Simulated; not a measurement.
# Ti3W2C5: from a guess to a relaxed structure, part 2 of 4

The task: take a trial cell of Ti3W2C5 to zero force and stress.

DFT PBE, scalar-relativistic, plane waves, PAW. Earlier steps stand in the parts before.

## Step 3: Coarse relaxation

Input file input.yaml:

```yaml
crystal:
  lattice:
    - [-1.71038788, 1.71038788, 12.09426865]
    - [1.71038788, -1.71038788, 12.09426865]
    - [1.71038788, 1.71038788, -12.09426865]
  atoms:
    - { symbol: Ti, position: [0.8, 0.8, 0.0] }
    - { symbol: Ti, position: [0.0, 0.0, 0.0] }
    - { symbol: Ti, position: [0.2, 0.2, 0.0] }
    - { symbol: W, position: [0.4, 0.4, 0.0] }
    - { symbol: W, position: [0.6, 0.6, 0.0] }
    - { symbol: C, position: [0.9, 0.9, 0.0] }
    - { symbol: C, position: [0.5, 0.5, 0.0] }
    - { symbol: C, position: [0.1, 0.1, 0.0] }
    - { symbol: C, position: [0.7, 0.7, 0.0] }
    - { symbol: C, position: [0.3, 0.3, 0.0] }
basis:
  ecutwfc: 420
kpoints:
  mp_grid: { grid: [8, 8, 8] }
hamiltonian:
  xc: pbe
scf:
  occupations: { method: gaussian, width: 0.1 }
  lower_state_search: "off"
output:
  forces: true
  stress: true
  eigenvalues: true
relax:
  adjacent_minimum: "off"
  f_tol: 0.04
  max_steps: 70
  cell: { stress_tol: 0.4 }
```

Command:

```
$ dft run input.yaml --threads 4 --pin off --max-ram 8192MiB --backend cpu --events-out ev --progress --plain --runs-dir out
```

The program printed:

```text
Warning: RAYON_NUM_THREADS=4 ignored (pool sized by the plan → 4); use --threads N
basis.fft_grid_basis auto: the FFT boxes are laid along the combinations [[1, 0, 1], [0, 1, 1], [0, 0, 1]] of the cell's own vectors, 3.421, 3.421 and 12.334 Å long. The dense box has 24×24×90 points. Along the cell's own vectors, as sized, it would have 90×90×90, 14.06 times as many. Of the 16 symmetry operations that the crystal satisfies within crystal.symmetry.tolerance (time reversal apart; of a slab, those that keep its plane) the dense box along the cell's own vectors carries 16, and the one as laid loses 12 of those. basis.fft_grid_basis: typed keeps the cell's own vectors: state it where this run's energies or levels are differenced outside the engine with another run's, or held beside a run that keeps those vectors.
Engine: dft, aarch64-unknown-linux-gnu
Pseudopotentials: kind: paw
Pseudopotential: Ti, paw, valence charge 12, recommended cutoff 420 eV (normal), Ti.paw
Pseudopotential: W, paw, valence charge 14, recommended cutoff 420 eV (normal), W.paw
Pseudopotential: C, paw, valence charge 4, recommended cutoff 420 eV (normal), C.paw
Functional definition: PBE
  parameter kappa = 0.804
  parameter beta = 0.06672455060314922
  exchange = pbe_x(kappa = kappa, mu = beta*pi^2/3)
  correlation = pbe_c(beta = beta)
Crystal: 10 atoms, lattice volume = 141.524 Å³
Basis set: ecut = 420 eV, 2777 PW (Γ), FFT grids on a1+a3, a2+a3, a3, exchange–correlation on 48×48×180 points (8 copies of the dense FFT grid, shifted against one another)
Bands: 52, of which v1, the nominal top of the filled ones, is band 42 counted from 1 (41 counted from 0)
Symmetry: 16 space group operations
Space group: I4/mmm (ITA 139), of the structure as read, at distance tolerance 5.2e-5 Å
k-points: 59 of 512
Non-local potential: Ti, projectors of the file, l = 0: 3, l = 1: 2, l = 2: 3, l = 3: 1
Non-local potential: W, projectors of the file, l = 0: 3, l = 1: 2, l = 2: 2, l = 3: 1
Non-local potential: C, projectors of the file, l = 0: 2, l = 1: 2, l = 2: 1
PAW form: soft (Blöchl's): semilocal exchange-correlation on the pseudo side does not see the compensation charge
PAW one-centre angular grid: Ti, 590 points (default); XC on 64 Gauss nodes
PAW one-centre angular grid: W, 590 points (default); XC on 64 Gauss nodes
PAW one-centre angular grid: C, 110 points (default); XC on 64 Gauss nodes
Initial density: superposition of atomic densities (neutral atoms: chi_scale 0, normalization atom), corrected by the library's trained network
Initial wavefunctions: pseudopotential atomic-orbital guess
Functional: x = pbe(κ = 0.804, μ = 0.2195149727645171), c = pbe(β = 0.06672455060314922)
SCF iter   1: F=—  HF=-29520.345387 eV  |F-HF|=—  |Δ(HF+E_count)|=         —  Δρ=5.09e-3  dr2=1.12e-1  ethr=1.77e-3  ⟨swp⟩=4.0  Hψ=10959  notcnv=0
preconditioner: auto → Kerker (q_TF=auto, 2.501 Å⁻¹)  [metal: Δε(μ)=0.002 eV  Ē_g=5.604 eV  σ=0.100 eV  W_gap=0.01  n_scr=32 (ndim 8)  ℏωp=20.7 eV  f_vac=0.000  D(μ)=7.39/eV (n_scr^D=78)]
SCF iter   2: F=—  HF=-29520.339007 eV  |F-HF|=—  |Δ(HF+E_count)|=   6.38e-3  Δρ=2.06e-3  dr2=3.02e-2  ethr=1.33e-4  ⟨swp⟩=1.0  Hψ=3542  notcnv=0  defer=1
SCF iter   3: F=—  HF=-29520.337858 eV  |F-HF|=—  |Δ(HF+E_count)|=   1.15e-3  Δρ=6.52e-4  dr2=4.47e-3  ethr=3.59e-5  ⟨swp⟩=1.2  Hψ=2946  notcnv=0  defer=1
SCF iter   4: F=—  HF=-29520.337682 eV  |F-HF|=—  |Δ(HF+E_count)|=   1.76e-4  Δρ=2.68e-4  dr2=4.32e-4  ethr=5.32e-6  ⟨swp⟩=1.4  Hψ=2977  notcnv=0  defer=1
SCF iter   5: F=—  HF=-29520.337642 eV  |F-HF|=—  |Δ(HF+E_count)|=   3.99e-5  Δρ=1.17e-4  dr2=5.01e-5  ethr=5.14e-7  ⟨swp⟩=2.0  Hψ=3735  notcnv=0  defer=1
SCF iter   6: F=—  HF=-29520.337537 eV  |F-HF|=—  |Δ(HF+E_count)|=   1.05e-4  Δρ=2.86e-5  dr2=1.35e-6  ethr=5.97e-8  ⟨swp⟩=2.0  Hψ=4077  notcnv=0  defer=1
SCF iter   7: F=—  HF=-29520.337537 eV  |F-HF|=—  |Δ(HF+E_count)|=   1.30e-7  Δρ=9.65e-6  dr2=1.74e-7  ethr=1.60e-9  ⟨swp⟩=2.0  Hψ=4806  notcnv=0  defer=1
SCF iter   8: F=-29520.337537 eV  HF=-29520.337537 eV  |F-HF|=1.01e-8  |Δ(HF+E_count)|=   8.67e-9  Δρ=2.91e-6  dr2=1.51e-8  ethr=1.19e-10  ⟨swp⟩=9.6  Hψ=11245  notcnv=0
SCF 1 converged in 8 iterations: F = -29520.337537 eV  dr2 = 1.51e-8
relax step   1: F+E_penalty+E_count = -29520.33753710 eV  Δ(F+E_penalty+E_count) = +0.000e0 eV  max|allowed force component| = 6.881e-1 eV/Å  Δτ_max = 0.0000 Å  P = -49.118 GPa  Ω = 141.524 Å³  (8 SCF iters, dr2 threshold 1.00e-7 eV, accepted)
Crystal: 10 atoms, lattice volume = 122.385 Å³
Basis set: ecut = 420 eV, 2427 PW (Γ), FFT grids on a1+a3, a2+a3, a3, exchange–correlation on 48×48×180 points (8 copies of the dense FFT grid, shifted against one another)
Initial density: handed on by an earlier stage of this run
Initial wavefunctions: those handed on with the density
SCF iter   1: F=—  HF=-29526.379745 eV  |F-HF|=—  |Δ(HF+E_count)|=         —  Δρ=3.71e-2  dr2=9.40e0  ethr=3.10e-3  ⟨swp⟩=11.3  Hψ=14168  notcnv=0
preconditioner: auto → Kerker (q_TF=auto, 2.562 Å⁻¹)  [metal: Δε(μ)=0.009 eV  Ē_g=6.469 eV  σ=0.100 eV  W_gap=0.05  n_scr=32 (ndim 8)  ℏωp=22.3 eV  f_vac=0.000  D(μ)=3.56/eV (n_scr^D=24)]
SCF iter   2: F=—  HF=-29525.852366 eV  |F-HF|=—  |Δ(HF+E_count)|=   5.27e-1  Δρ=1.52e-2  dr2=2.94e0  ethr=3.10e-3  ⟨swp⟩=2.2  Hψ=4532  notcnv=0  defer=89
SCF iter   3: F=—  HF=-29525.693539 eV  |F-HF|=—  |Δ(HF+E_count)|=   1.59e-1  Δρ=4.40e-3  dr2=2.88e-1  ethr=3.10e-3  ⟨swp⟩=2.4  Hψ=4066  notcnv=0  defer=95
SCF iter   4: F=—  HF=-29525.677711 eV  |F-HF|=—  |Δ(HF+E_count)|=   1.58e-2  Δρ=1.59e-3  dr2=1.92e-2  ethr=3.43e-4  ⟨swp⟩=2.3  Hψ=3645  notcnv=0  defer=137
SCF iter   5: F=—  HF=-29525.675794 eV  |F-HF|=—  |Δ(HF+E_count)|=   1.92e-3  Δρ=6.31e-4  dr2=1.54e-3  ethr=2.28e-5  ⟨swp⟩=2.1  Hψ=3531  notcnv=0  defer=137
SCF iter   6: F=—  HF=-29525.675633 eV  |F-HF|=—  |Δ(HF+E_count)|=   1.61e-4  Δρ=2.19e-4  dr2=1.22e-4  ethr=1.84e-6  ⟨swp⟩=2.0  Hψ=4022  notcnv=0  defer=137
SCF iter   7: F=—  HF=-29525.675606 eV  |F-HF|=—  |Δ(HF+E_count)|=   2.66e-5  Δρ=6.53e-5  dr2=8.70e-6  ethr=1.45e-7  ⟨swp⟩=2.1  Hψ=4087  notcnv=0  defer=138
SCF iter   8: F=-29525.675606 eV  HF=-29525.675606 eV  |F-HF|=4.73e-7  |Δ(HF+E_count)|=   2.04e-7  Δρ=2.04e-5  dr2=7.00e-7  ethr=1.19e-9  ⟨swp⟩=15.4  Hψ=14428  notcnv=0
the search or the solves at the SCF's close seem to have found levels that the self-consistency loop had missed (the run counts 4). By its estimate they hold under 1e-12 electrons; where the run keeps them, the occupations were computed again with them
SCF 2 converged in 8 iterations: F = -29525.675606 eV  dr2 = 7.00e-7
relax step   2: F+E_penalty+E_count = -29525.67560568 eV  Δ(F+E_penalty+E_count) = -5.338e0 eV  max|allowed force component| = 3.455e-1 eV/Å  Δτ_max = 0.0211 Å  P = -37.086 GPa  Ω = 122.385 Å³  energy of the carried Pulay correction = +2.313e-2 eV  (8 SCF iters, dr2 threshold 1.00e-6 eV, accepted)
Crystal: 10 atoms, lattice volume = 105.484 Å³
Basis set: ecut = 420 eV, 2073 PW (Γ), FFT grids on a1+a3, a2+a3, a3, exchange–correlation on 48×48×180 points (8 copies of the dense FFT grid, shifted against one another)
SCF iter   1: F=—  HF=-29529.011441 eV  |F-HF|=—  |Δ(HF+E_count)|=         —  Δρ=3.86e-2  dr2=7.71e0  ethr=3.10e-3  ⟨swp⟩=11.0  Hψ=13614  notcnv=0
preconditioner: auto → Kerker (q_TF=auto, 2.627 Å⁻¹)  [metal: Δε(μ)=0.012 eV  Ē_g=7.323 eV  σ=0.100 eV  W_gap=0.07  n_scr=32 (ndim 8)  ℏωp=24.0 eV  f_vac=0.000  D(μ)=3.12/eV (n_scr^D=24)]
SCF iter   2: F=—  HF=-29528.525718 eV  |F-HF|=—  |Δ(HF+E_count)|=   4.86e-1  Δρ=1.71e-2  dr2=2.67e0  ethr=3.10e-3  ⟨swp⟩=2.4  Hψ=4510  notcnv=0  defer=124
SCF iter   3: F=—  HF=-29528.346942 eV  |F-HF|=—  |Δ(HF+E_count)|=   1.79e-1  Δρ=4.29e-3  dr2=2.56e-1  ethr=3.10e-3  ⟨swp⟩=2.5  Hψ=4070  notcnv=0  defer=130
SCF iter   4: F=—  HF=-29528.329820 eV  |F-HF|=—  |Δ(HF+E_count)|=   1.71e-2  Δρ=1.49e-3  dr2=1.15e-2  ethr=3.04e-4  ⟨swp⟩=2.3  Hψ=4018  notcnv=0  defer=147
SCF iter   5: F=—  HF=-29528.328528 eV  |F-HF|=—  |Δ(HF+E_count)|=   1.29e-3  Δρ=6.03e-4  dr2=1.62e-3  ethr=1.37e-5  ⟨swp⟩=2.0  Hψ=3547  notcnv=0  defer=147
SCF iter   6: F=—  HF=-29528.328363 eV  |F-HF|=—  |Δ(HF+E_count)|=   1.64e-4  Δρ=1.67e-4  dr2=5.90e-5  ethr=1.92e-6  ⟨swp⟩=2.0  Hψ=3484  notcnv=0  defer=147
SCF iter   7: F=—  HF=-29528.328393 eV  |F-HF|=—  |Δ(HF+E_count)|=   2.95e-5  Δρ=5.11e-5  dr2=3.46e-6  ethr=7.03e-8  ⟨swp⟩=2.2  Hψ=4207  notcnv=0  defer=153
SCF iter   8: F=-29528.328393 eV  HF=-29528.328393 eV  |F-HF|=2.75e-7  |Δ(HF+E_count)|=   2.03e-7  Δρ=1.46e-5  dr2=3.48e-7  ethr=1.19e-9  ⟨swp⟩=14.8  Hψ=13945  notcnv=0
the search or the solves at the SCF's close seem to have found levels that the self-consistency loop had missed (the run counts 1). By its estimate they hold under 1e-12 electrons; where the run keeps them, the occupations were computed again with them
SCF 3 converged in 8 iterations: F = -29528.328393 eV  dr2 = 3.48e-7
relax step   3: F+E_penalty+E_count = -29528.32839250 eV  Δ(F+E_penalty+E_count) = -2.653e0 eV  max|allowed force component| = 1.806e-1 eV/Å  Δτ_max = 0.0073 Å  P = -8.495 GPa  Ω = 105.484 Å³  energy of the carried Pulay correction = +4.655e-2 eV  (8 SCF iters, dr2 threshold 1.00e-6 eV, accepted)
[... 12 lines left out ...]
relax step   4: F+E_penalty+E_count = -29528.41628335 eV  Δ(F+E_penalty+E_count) = -8.789e-2 eV  max|allowed force component| = 4.022e-2 eV/Å  Δτ_max = 0.0199 Å  P = +3.282 GPa  Ω = 101.236 Å³  energy of the carried Pulay correction = +5.295e-2 eV  (7 SCF iters, dr2 threshold 1.00e-6 eV, accepted)
[... 11 lines left out ...]
relax step   5: F+E_penalty+E_count = -29528.42517251 eV  Δ(F+E_penalty+E_count) = -8.889e-3 eV  max|allowed force component| = 7.217e-2 eV/Å  Δτ_max = 0.0095 Å  P = -0.106 GPa  Ω = 102.358 Å³  energy of the carried Pulay correction = +5.123e-2 eV  (6 SCF iters, dr2 threshold 1.00e-6 eV, accepted)
[... 10 lines left out ...]
relax step   6: F+E_penalty+E_count = -29528.42571951 eV  Δ(F+E_penalty+E_count) = -5.470e-4 eV  max|allowed force component| = 4.398e-2 eV/Å  Δτ_max = 0.0060 Å  P = -0.034 GPa  Ω = 102.321 Å³  energy of the carried Pulay correction = +5.129e-2 eV  (6 SCF iters, dr2 threshold 3.25e-7 eV, accepted)
[... 11 lines left out ...]
relax step   7: F+E_penalty+E_count = -29528.42589157 eV  Δ(F+E_penalty+E_count) = -1.721e-4 eV  max|allowed force component| = 1.006e-3 eV/Å  Δτ_max = 0.0027 Å  P = -0.001 GPa  Ω = 102.314 Å³  energy of the carried Pulay correction = +5.130e-2 eV  (6 SCF iters, dr2 threshold 1.21e-7 eV, accepted)
Basis set: ecut = 420 eV, 2017 PW (Γ), FFT grids on a1+a3, a2+a3, a3, exchange–correlation on 48×48×150 points (8 copies of the dense FFT grid, shifted against one another)
Initial wavefunctions: pseudopotential atomic-orbital guess (no wavefunctions were taken with the density)
iter 1 solved again at ethr=1.44e-7 eV; its pass at ethr=3.10e-3 eV (dr2=1.21e-4 eV) is discarded
SCF iter   1: F=—  HF=-29528.404519 eV  |F-HF|=—  |Δ(HF+E_count)|=         —  Δρ=6.91e-4  dr2=6.95e-5  ethr=1.44e-7  ⟨swp⟩=3.2  Hψ=18578  notcnv=0
preconditioner: auto → Kerker (q_TF=auto, 2.640 Å⁻¹)  [metal: Δε(μ)=0.017 eV  Ē_g=7.385 eV  σ=0.100 eV  W_gap=0.09  n_scr=32 (ndim 8)  ℏωp=24.4 eV  f_vac=0.000  D(μ)=5.27/eV (n_scr^D=54)]
SCF iter   2: F=—  HF=-29528.404541 eV  |F-HF|=—  |Δ(HF+E_count)|=   2.22e-5  Δρ=3.69e-4  dr2=1.82e-5  ethr=8.27e-8  ⟨swp⟩=2.9  Hψ=5607  notcnv=0
SCF iter   3: F=—  HF=-29528.404571 eV  |F-HF|=—  |Δ(HF+E_count)|=   3.06e-5  Δρ=4.04e-5  dr2=2.60e-7  ethr=2.16e-8  ⟨swp⟩=2.0  Hψ=4347  notcnv=0
SCF iter   4: F=—  HF=-29528.404571 eV  |F-HF|=—  |Δ(HF+E_count)|=   3.09e-7  Δρ=4.71e-6  dr2=9.22e-9  ethr=3.09e-10  ⟨swp⟩=2.1  Hψ=5323  notcnv=0
iter 5 did not close the SCF: its close was put off for the readings that it lacked (scf_convergence_deferred on its scf_iter line)
SCF iter   5: F=-29528.404571 eV  HF=-29528.404571 eV  |F-HF|=4.11e-10  |Δ(HF+E_count)|=   5.21e-9  Δρ=9.23e-7  dr2=8.17e-10  ethr=1.10e-11  ⟨swp⟩=2.3  Hψ=5206  notcnv=0
SCF iter   6: F=-29528.404571 eV  HF=-29528.404571 eV  |F-HF|=2.55e-11  |Δ(HF+E_count)|=  8.37e-11  Δρ=2.06e-7  dr2=4.00e-11  ethr=1.00e-12  ⟨swp⟩=1.9  Hψ=9233  notcnv=0
SCF 8 converged in 6 iterations: F = -29528.404571 eV  dr2 = 4.00e-11
relax step   8: F+E_penalty+E_count = -29528.40457101 eV  Δ(F+E_penalty+E_count) = +2.132e-2 eV  max|allowed force component| = 8.825e-4 eV/Å  Δτ_max = 0.0000 Å  P = -0.180 GPa  Ω = 102.314 Å³  stress off target by 1.82e-1 GPa  SCF on the basis re-selected at this cell (its energy is not comparable with the rows above)  (6 SCF iters)
basis re-selected at this cell: Δ(F+E_penalty+E_count) = +2.132e-2 eV, ΔP = -0.179 GPa vs the last step (what re-selecting the basis moved, of the pressure what is left beyond the Pulay correction that the steps carried, after the strain that the cell walked since its last selection, with what the two solves' SCF thresholds leave and, on support functions, any second-order correction that the steps lacked; it is no measure of the basis error at this ecutwfc). The dense FFT grid was sized anew with the basis: this SCF ran on 24×24×75 points, the steps before it on 24×24×90, so part of this shift can come from that change (see relax.cell in the input reference). This SCF's stress stands 1.82e-1 GPa from its target on what of the cell is left free (relax.cell.stress_tol is 4.00e-1 GPa) and its largest allowed force component is 8.82e-4 eV/Å (relax.f_tol is 4.00e-2 eV/Å): within both
SCF converged after 6 iterations
Free energy (F): -29528.404571 eV
Harris-Foulkes:  -29528.404571 eV  (|F-HF|=2.55e-11)
Internal energy: -29528.378246 eV  (E = F + TS)
E sigma→0 (E₀):  -29528.391409 eV
Entropy (-TS):   -0.026325 eV (-2.632 meV/atom)
Fermi energy:    17.972331 eV
--- Per-component energies (eV) ---
  E_band       = -455.939333
  E_kinetic    = 2170.784696
  E_local      = -3644.966119  (includes V_loc(G=0)·N_el)
  E_nonlocal   = 148.098596
  E_hartree    = 1405.706546
  E_xc         = -1074.775744
  E_vxc        = -1152.447631  (∫ρ·V_xc dr)
  E_paw        = -20758.655755  (= ΣΔE_a)
  E_vpaw       = -788.822211  (= ΣTr[D̂ρ^β])
  E_aug_tail   = 0.000328  (compensation charges beyond the density's cutoff)
  E_ewald      = -7774.570794
  E_smearing   = -0.026325  (= −TS)
  E_closure    = -0.000000  (closes the sum)
  Σ components = -29528.404571   (vs F -29528.404571, Δ=0.00e0)
--- Forces (eV/Å), atoms counted from 1 ---
  atom   1  Ti     0.00000000     0.00000000    -0.00025388
  atom   2  Ti    -0.00000000     0.00000000     0.00000000
  atom   3  Ti     0.00000000     0.00000000     0.00025388
  atom   4  W      0.00000000     0.00000000    -0.00068743
  atom   5  W      0.00000000     0.00000000     0.00068743
  atom   6  C      0.00000000     0.00000000     0.00088246
  atom   7  C      0.00000000     0.00000000    -0.00000000
  atom   8  C      0.00000000     0.00000000    -0.00088246
  atom   9  C      0.00000000     0.00000000     0.00013974
  atom  10  C      0.00000000     0.00000000    -0.00013974
  max |Σ_I F_I| component: 2.22e-18 eV/Å
--- Stress (GPa, compression-positive) ---
       -0.178817       0.000000      -0.000000
        0.000000      -0.178817       0.000000
       -0.000000       0.000000      -0.181751
  P = ⅓ Tr σ = -0.1798 GPa (-1.798 kbar)
--- Band table (eV; the first three rows and the last of 59) ---
  k-point 0: bands = ["-57.1358", "-57.1358", "-39.2259", "-39.0861", "-39.0313", "-21.3639", "-21.3624", "-21.2970", "-21.2970", "-21.2962", "-21.2962", "-15.5836", "-15.5196", "-15.4060", "-15.4060", "-15.2920", "-15.2729", "-15.2729", "-15.1768", "-15.1768", "3.5960", "4.2484", "5.7996", "5.9439", "6.6941", "12.5366", "13.0098", "13.3730", "13.5199", "13.7028", "13.9948", "15.6980", "15.6980", "16.0783", "16.0783", "16.2553", "16.2553", "16.3221", "16.3221", "16.4089", "16.8011", "17.5177", "17.5177", "17.7124", "18.0108", "18.1833", "18.3470", "18.3471", "18.3471", "18.6188", "19.3405", "19.6541"]
  k-point 1: bands = ["-57.1318", "-57.1318", "-39.2190", "-39.0753", "-39.0285", "-21.3541", "-21.3536", "-21.3421", "-21.3417", "-21.3390", "-21.3381", "-15.5753", "-15.5076", "-15.4407", "-15.4374", "-15.3540", "-15.3080", "-15.2354", "-15.2175", "-15.2037", "4.1307", "4.7868", "6.2072", "6.2859", "7.0018", "12.4034", "12.7445", "13.1161", "13.1791", "13.3057", "13.4454", "13.6874", "13.8865", "14.6812", "15.0587", "15.1211", "15.5320", "15.7698", "16.5252", "16.5348", "16.6360", "17.1630", "17.4267", "18.0002", "18.4176", "18.6746", "19.3139", "19.3757", "19.5252", "19.5718", "20.2389", "20.5009"]
  k-point 2: bands = ["-57.1222", "-57.1222", "-39.2024", "-39.0492", "-39.0217", "-21.4465", "-21.4450", "-21.4396", "-21.4384", "-21.3326", "-21.3292", "-15.5573", "-15.5196", "-15.5130", "-15.4873", "-15.4059", "-15.3924", "-15.3019", "-15.2685", "-15.2399", "5.2917", "5.9052", "6.7660", "7.1075", "7.4539", "11.3514", "11.6349", "12.0717", "12.3679", "12.9547", "13.0348", "13.0624", "13.2664", "13.6990", "14.1622", "14.2796", "14.5334", "14.7371", "15.6585", "16.2448", "16.2488", "18.5200", "18.6870", "19.1358", "19.2333", "19.4735", "19.5881", "19.6382", "20.2531", "20.2567", "20.6404", "20.7173"]
  k-point 58: bands = ["-57.1358", "-57.1358", "-39.2259", "-39.0861", "-39.0313", "-21.3638", "-21.3625", "-21.2970", "-21.2970", "-21.2962", "-21.2962", "-15.5846", "-15.5183", "-15.4060", "-15.4060", "-15.2923", "-15.2729", "-15.2729", "-15.1768", "-15.1768", "3.7082", "4.0650", "5.8931", "5.9255", "6.7357", "12.0745", "12.8355", "13.4937", "13.4992", "13.7306", "15.6356", "15.7499", "15.7499", "15.9499", "16.0235", "16.0235", "16.2429", "16.2429", "16.2749", "16.3466", "16.3466", "17.0204", "17.3055", "17.3055", "17.6175", "18.0266", "18.1605", "19.1494", "19.1494", "19.3206", "19.3206", "19.4285"]
--- Relaxed structure (7 steps of the walk, 7 accepted, 1 SCFs on fresh bases) ---
  F+E_penalty+E_count = -29528.40457101 eV   max|allowed force component| = 8.825e-4 eV/Å   (the final SCF, on the basis selected at the relaxed cell)
  cell:  # Å, volume = 102.3144 Å³
    - [-1.5386892376438612, 1.5386892376438612, 10.803764212463493]
    - [1.5386892376438612, -1.5386892376438612, 10.803764212463493]
    - [1.5386892376438612, 1.5386892376438612, -10.803764212463493]
  atoms:
    - { symbol: Ti, position: [0.7988181700422757, 0.7988181700422757, -7.401232119012373e-35] }
    - { symbol: Ti, position: [3.047962215103191e-20, 3.047962215103188e-20, -4.024914580285523e-35] }
    - { symbol: Ti, position: [0.20118182995772443, 0.20118182995772443, 6.421221851649828e-35] }
    - { symbol: W, position: [0.40015745536452335, 0.40015745536452335, -1.340614651279885e-34] }
    - { symbol: W, position: [0.5998425446354767, 0.5998425446354767, -1.345361640725675e-34] }
    - { symbol: C, position: [0.899701249599047, 0.899701249599047, 6.59175196291602e-35] }
    - { symbol: C, position: [0.5, 0.5, -4.756563038607937e-35] }
    - { symbol: C, position: [0.10029875040095304, 0.10029875040095304, 6.651930166687009e-35] }
    - { symbol: C, position: [0.6996247842263894, 0.6996247842263894, 5.018790268115959e-36] }
    - { symbol: C, position: [0.30037521577361054, 0.30037521577361054, 7.557055545644725e-35] }
```

Run time: 73 s. Hardware: 4 threads of Arm Neoverse V1, shared host; peak memory 0.73 GiB.

The steps of the relaxation:

```
step  E - E(step 1) (eV/cell)  largest force component (eV/Å)  pressure (GPa)  volume (Å³)
   1                   0.0000                          0.6881          -49.12       141.52
   2                  -5.3381                          0.3455          -37.09       122.39
   3                  -7.9909                          0.1806           -8.49       105.48
   4                  -8.0787                          0.0402            3.28       101.24
   5                  -8.0876                          0.0722           -0.11       102.36
   6                  -8.0882                          0.0440           -0.03       102.32
   7                  -8.0884                          0.0010            0.00       102.31
   8                  -8.0670                          0.0009           -0.18       102.31
```

Step 1 is the start. Step 8 repeats the geometry before it on a plane-wave basis chosen anew for that cell, so its energy need not be comparable with the rows above.

Lengths and angles in the start's conventional setting:

|  | before | after | change |
| --- | --- | --- | --- |
| a (Å) | 3.421 | 3.077 | -10.0 % |
| b (Å) | 3.421 | 3.077 | -10.0 % |
| c (Å) | 24.189 | 21.608 | -10.7 % |
| volume (Å³/atom) | 14.15 | 10.23 | -27.7 % |
| shortest distance (Å) | 2.419 | 2.143 | -11.4 % |
| space group (0.01 Å) | I4/mmm | I4/mmm | same |

Forces and stress were held to the start's 16 operations: a distortion of lower symmetry was not tested.

[end of part 2 of 4]
